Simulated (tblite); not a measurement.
# C8H20O4W (SMILES CC[O][W]([O]CC)([O]CC)[O]CC) at GFN1-xTB

We compute a geometry optimisation of C8H20O4W. 

The calculation is run with tblite 0.8.0.

2 further runs of the same task are left out: 1 that didn't finish, 1 set aside as unsound or not needed.

**1. The molecule**

C8H20O4W: 33 atoms, total charge 0, spin state triplet. As SMILES, `CC[O][W]([O]CC)([O]CC)[O]CC`. The shape comes from GFN2-xTB, which is rough for such elements, and wasn't checked as a minimum. This is one conformer, not always the lowest. The run starts from this shape.

Some bond lengths: W1–O2 1.788 Å, O2–C3 1.384 Å, C3–C4 1.531 Å, W1–O10 2.042 Å, O10–C11 1.384 Å, C11–C12 1.542 Å, W1–O18 1.779 Å, O18–C19 1.380 Å, C19–C20 1.532 Å, W1–O26 2.000 Å, O26–C27 1.386 Å, C27–C28 1.533 Å, C3–H5 1.105 Å, C3–H6 1.104 Å, C4–H7 1.087 Å, C4–H8 1.094 Å. Some angles: W1–O2–C3 150.5°, O2–W1–O10 89.3°, O2–W1–O18 178.0°, O2–W1–O26 89.0°, O10–W1–O18 90.4°, O10–W1–O26 174.5°, O18–W1–O26 91.5°, O2–C3–C4 108.3°, W1–O10–C11 118.4°, O10–C11–C12 113.0°.

**2. A structure relaxation at GFN1-xTB**

start.xyz

```xyz
33

W     -0.009780    -0.118030    -0.143890
O     -1.019440     1.357310    -0.119220
C     -1.252740     2.650280     0.314930
C     -0.683910     2.791800     1.729200
H     -2.335940     2.867570     0.304440
H     -0.748170     3.359100    -0.364600
H     -0.756460     3.816530     2.085140
H      0.364000     2.480540     1.698160
H     -1.231090     2.132270     2.404560
O      1.643530     1.037730     0.170060
C      2.542840     1.197860    -0.870060
C      1.920470     0.920820    -2.253920
H      3.410750     0.523470    -0.729180
H      2.927580     2.235180    -0.857940
H      2.631970     1.146670    -3.048570
H      1.034890     1.559200    -2.381630
H      1.628360    -0.142240    -2.330240
O      0.995210    -1.585760    -0.105940
C      1.958930    -2.476330     0.321190
C      2.355760    -2.098990     1.751660
H      2.838260    -2.418540    -0.344390
H      1.562340    -3.506570     0.286710
H      3.159730    -2.730650     2.121020
H      1.482680    -2.201720     2.399320
H      2.673320    -1.053940     1.756430
O     -1.633390    -1.180110    -0.630300
C     -2.897340    -1.057420    -0.074090
C     -3.933090    -1.876600    -0.853530
H     -3.208020     0.008880    -0.075190
H     -2.885980    -1.407900     0.978070
H     -4.917920    -1.770110    -0.405310
H     -3.647930    -2.925440    -0.848110
H     -3.969440    -1.534850    -1.884780
```

script.py

```python
import json
import numpy as np
from ase.io import read
from tblite.ase import TBLite
from ase.units import kJ, mol as mol_
from ase.units import Debye
from ase.optimize import BFGSLineSearch

system = read("start.xyz")
start = system.get_positions()

system.calc = TBLite(
    method="GFN1-xTB",
    charge=0,
    multiplicity=3,
    accuracy=0.1,
    verbosity=0,
)
opt = BFGSLineSearch(system, trajectory="opt.traj", logfile="-")
done = opt.run(fmax=0.005, steps=500)
print("converged:", done, "after", opt.nsteps, "steps")
print(f"E: {system.get_potential_energy() / (kJ / mol_):.6f} kJ/mol")
print(f"Dipole: {np.linalg.norm(system.get_dipole_moment()) / Debye:.4f} D")
for a, q in zip(system, system.get_charges()):
    print(f"{a.symbol}{a.index + 1} {q:+.4f}")
print("Final positions (angstrom):")
for a in system:
    print(f"{a.symbol:<2} {a.x:12.6f} {a.y:12.6f} {a.z:12.6f}")
print(f"largest displacement {np.linalg.norm(system.positions - start, axis=1).max():.4f} angstrom")
json.dump(dict(energy=system.get_potential_energy(), forces=system.get_forces().tolist(), dipole=system.get_dipole_moment().tolist(), charges=system.get_charges().tolist(),
               symbols=system.get_chemical_symbols(), start=start.tolist(), final=system.positions.tolist(), success=bool(done)), open("results.json", "w"))
```

Launch:

```sh
$ python script.py
```

What it wrote:

```text
Step[ FC]     Time          Energy          fmax
BFGSLineSearch:    0[  0] hh:mm:ss    -1330.051151       1.1910
BFGSLineSearch:    1[  2] hh:mm:ss    -1330.092816       0.6840
BFGSLineSearch:    2[  4] hh:mm:ss    -1330.128449       0.3873
BFGSLineSearch:    3[  6] hh:mm:ss    -1330.144167       0.4725
BFGSLineSearch:    4[  8] hh:mm:ss    -1330.168126       0.4340
BFGSLineSearch:    5[ 10] hh:mm:ss    -1330.181430       0.4210
BFGSLineSearch:    6[ 12] hh:mm:ss    -1330.195454       0.3701
BFGSLineSearch:    7[ 14] hh:mm:ss    -1330.211559       0.3168
BFGSLineSearch:    8[ 16] hh:mm:ss    -1330.228709       0.3378
BFGSLineSearch:    9[ 18] hh:mm:ss    -1330.242717       0.2470
BFGSLineSearch:   10[ 19] hh:mm:ss    -1330.258734       0.6365
BFGSLineSearch:   11[ 21] hh:mm:ss    -1330.274452       0.2192
BFGSLineSearch:   12[ 23] hh:mm:ss    -1330.283763       0.2202
BFGSLineSearch:   13[ 25] hh:mm:ss    -1330.291565       0.2454
BFGSLineSearch:   14[ 27] hh:mm:ss    -1330.295553       0.1880
BFGSLineSearch:   15[ 29] hh:mm:ss    -1330.299451       0.1864
[... 78 lines of this table left out ...]
BFGSLineSearch:   94[148] hh:mm:ss    -1330.370833       0.0219
BFGSLineSearch:   95[149] hh:mm:ss    -1330.370948       0.0186
BFGSLineSearch:   96[150] hh:mm:ss    -1330.371031       0.0122
BFGSLineSearch:   97[151] hh:mm:ss    -1330.371101       0.0099
BFGSLineSearch:   98[152] hh:mm:ss    -1330.371140       0.0079
BFGSLineSearch:   99[153] hh:mm:ss    -1330.371163       0.0058
BFGSLineSearch:  100[154] hh:mm:ss    -1330.371174       0.0060
BFGSLineSearch:  101[155] hh:mm:ss    -1330.371182       0.0030
converged: True after 101 steps
E: -128361.306398 kJ/mol
Dipole: 0.6387 D
W1 +1.5266
O2 -0.5791
C3 +0.2284
C4 -0.1028
H5 +0.0153
H6 +0.0167
H7 +0.0224
H8 +0.0482
H9 +0.0362
O10 -0.6526
C11 +0.2257
C12 -0.1089
H13 -0.0005
H14 -0.0001
H15 +0.0228
H16 +0.0315
H17 +0.0299
O18 -0.5792
C19 +0.2282
C20 -0.1029
H21 +0.0170
H22 +0.0152
H23 +0.0221
H24 +0.0370
H25 +0.0477
O26 -0.6422
C27 +0.2290
C28 -0.1015
H29 -0.0028
H30 -0.0023
H31 +0.0134
H32 +0.0306
H33 +0.0309
Final positions (angstrom):
W     -0.164850    -0.082855     0.012306
O     -0.966806     1.523368    -0.034398
C     -1.366771     2.853172     0.048753
C     -0.628365     3.563567     1.186728
H     -2.455708     2.913179     0.223815
H     -1.150532     3.368822    -0.902837
H     -0.926350     4.610617     1.233938
H      0.447910     3.504524     1.022464
H     -0.863449     3.082476     2.137020
O      1.571124     0.809569     0.326299
C      2.628079     1.325687    -0.420187
C      2.356358     1.227098    -1.931047
H      3.564143     0.778452    -0.196010
H      2.799209     2.388770    -0.163739
H      3.202515     1.607694    -2.502931
H      1.466770     1.808719    -2.185093
[... 9 lines of this table left out ...]
O     -1.878063    -0.967426    -0.326128
C     -2.977805    -1.564630     0.292835
C     -3.965295    -2.063946    -0.768929
H     -3.501272    -0.844914     0.953975
H     -2.662771    -2.424525     0.917588
H     -4.829371    -2.532635    -0.298177
H     -3.470035    -2.788459    -1.414962
H     -4.298311    -1.225070    -1.379535
largest displacement 1.3690 angstrom
```

Wall time 3.9 s (1 thread of AMD EPYC 9R45 (Zen 5), shared host).

The path in brief:

```
step  energy from the first frame kept (eV)  largest force (eV/Å)
   0                                 0.0000                1.1910
   5                                -0.1303                0.4210
  10                                -0.2076                0.6365
  15                                -0.2483                0.1864
  20                                -0.2594                0.0829
  25                                -0.2640                0.0596
  30                                -0.2691                0.0790
  35                                -0.2732                0.0912
  40                                -0.2760                0.0319
  45                                -0.2842                0.1236
  50                                -0.2970                0.0513
  55                                -0.3026                0.1489
  60                                -0.3117                0.0909
  65                                -0.3155                0.0609
  70                                -0.3166                0.0263
  75                                -0.3172                0.0142
  80                                -0.3177                0.0197
  85                                -0.3186                0.0239
  90                                -0.3191                0.0302
  95                                -0.3198                0.0186
 100                                -0.3200                0.0060
 101                                -0.3200                0.0030
```

After the run. Some bond lengths: W1–O2 1.796 Å, O2–C3 1.391 Å, C3–C4 1.531 Å, W1–O10 1.977 Å, O10–C11 1.393 Å, C11–C12 1.538 Å, W1–O18 1.796 Å, O18–C19 1.391 Å, C19–C20 1.531 Å, W1–O26 1.958 Å, O26–C27 1.396 Å, C27–C28 1.534 Å, C3–H5 1.105 Å, C3–H6 1.104 Å, C4–H7 1.090 Å, C4–H8 1.090 Å. Some angles: W1–O2–C3 169.0°, O2–W1–O10 89.6°, O2–W1–O18 178.4°, O2–W1–O26 90.5°, O10–W1–O18 89.7°, O10–W1–O26 179.2°, O18–W1–O26 90.3°, O2–C3–C4 110.4°, W1–O10–C11 138.4°, O10–C11–C12 111.6°.

**3. Results**

At GFN1-xTB:

| quantity | value |
| --- | --- |
| total energy at the end | -48.89024 Eh |
| dipole moment | 0.64 D |

**Reading.** At the final geometry: Some bond lengths: W1–O2 1.796 Å, O2–C3 1.391 Å, C3–C4 1.531 Å, W1–O10 1.977 Å, O10–C11 1.393 Å, C11–C12 1.538 Å, W1–O18 1.796 Å, O18–C19 1.391 Å, C19–C20 1.531 Å, W1–O26 1.958 Å, O26–C27 1.396 Å, C27–C28 1.534 Å, C3–H5 1.105 Å, C3–H6 1.104 Å, C4–H7 1.090 Å, C4–H8 1.090 Å. Some angles: W1–O2–C3 169.0°, O2–W1–O10 89.6°, O2–W1–O18 178.4°, O2–W1–O26 90.5°, O10–W1–O18 89.7°, O10–W1–O26 179.2°, O18–W1–O26 90.3°, O2–C3–C4 110.4°, W1–O10–C11 138.4°, O10–C11–C12 111.6°. The optimisation took 101 steps and changed the energy by -0.320 eV.
